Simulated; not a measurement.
This script makes vertical energies of changing the electron count of CHF3Se, SMILES FC(F)(F)[SeH] with the program, Python API.

`ip_chf3se.py`:
```python
# -*- coding: utf-8 -*-
"""Removing and adding an electron on CHF3Se at fixed geometry."""

import logging
import sys

import dft as az

logging.basicConfig(stream=sys.stdout, format="%(name)s: %(message)s")
logger = logging.getLogger("run")
logger.setLevel(logging.INFO)


def energy_of(molecule, charge=0, unpaired=0):
    calc = (
        molecule.calculation()
        .basis(gaussian="def2-SVPD")
        .functional("r2scan")
    )
    if charge:
        calc = calc.charge(charge)
    if unpaired:
        calc = calc.spin("collinear", total=unpaired)
    return calc.run().report["free_energy_ev"]

system = (
    az.Crystal.molecule()
    .atom("F", (0.6857, -1.0569, 1.3421))
    .atom("C", (0.2404, -0.4027, 0.155))
    .atom("F", (-0.5722, -1.2693, -0.5904))
    .atom("F", (1.4361, -0.0453, -0.5833))
    .atom("Se", (-0.7758, 1.1936, 0.5544))
    .atom("H", (-0.9721, 1.5166, -0.924))
)

# delta-SCF style differences, no relaxation
parent = energy_of(system, 0, 0)
cation = energy_of(system, 1, 1)
logger.info(f"E(N)   = {parent:.5f} eV")
logger.info(f"E(N-1) = {cation:.5f} eV  (1 unpaired)")
logger.info(f"vertical ionisation energy {cation - parent:.3f} eV")
anion = energy_of(system, -1, 1)
logger.info(f"E(N+1) = {anion:.5f} eV  (1 unpaired)")
logger.info(f"vertical electron affinity {parent - anion:.3f} eV" + ("" if anion < parent else " (unbound in this basis)"))
logger.info(f"fundamental gap IP - EA = {cation + anion - 2 * parent:.3f} eV")
```

What does it cost to change the electron count at this fixed geometry?

At this unrelaxed geometry removing an electron costs 10.30 eV and an added one is unbound in this basis (by 0.58 eV).

The output:

```console
$ python ip_chf3se.py
run: E(N)   = -74534.32438 eV
run: E(N-1) = -74524.02873 eV  (1 unpaired)
run: vertical ionisation energy 10.296 eV
run: E(N+1) = -74533.74428 eV  (1 unpaired)
run: vertical electron affinity -0.580 eV (unbound in this basis)
run: fundamental gap IP - EA = 10.876 eV
```

What to keep in mind:
- Total energies depend on the basis set; only differences at equal settings carry meaning.
- The geometry is a force-field or estimated start, not a minimum of this method, and the basis set is short of its limit. All parts are taken at fixed geometry, without zero-point energy. At an unrelaxed start these energies can be a whole eV from those at the minimum, and a small affinity can change sign.
- A negative electron affinity means that the anion is unbound here; its size hangs on the basis and tends to about zero as the basis grows, and so does its part in any gap built on it.
- Wall time of the script: 57 s on 1 thread of INTEL(R) XEON(R) PLATINUM 8581C CPU @ 2.10GHz (Emerald Rapids), on a shared host, peak memory 0.48 GiB.

(A comment or docstring line of the script was reworded after the run, the code is as it ran; lines on the test bed's own set-up are left out of the output.)
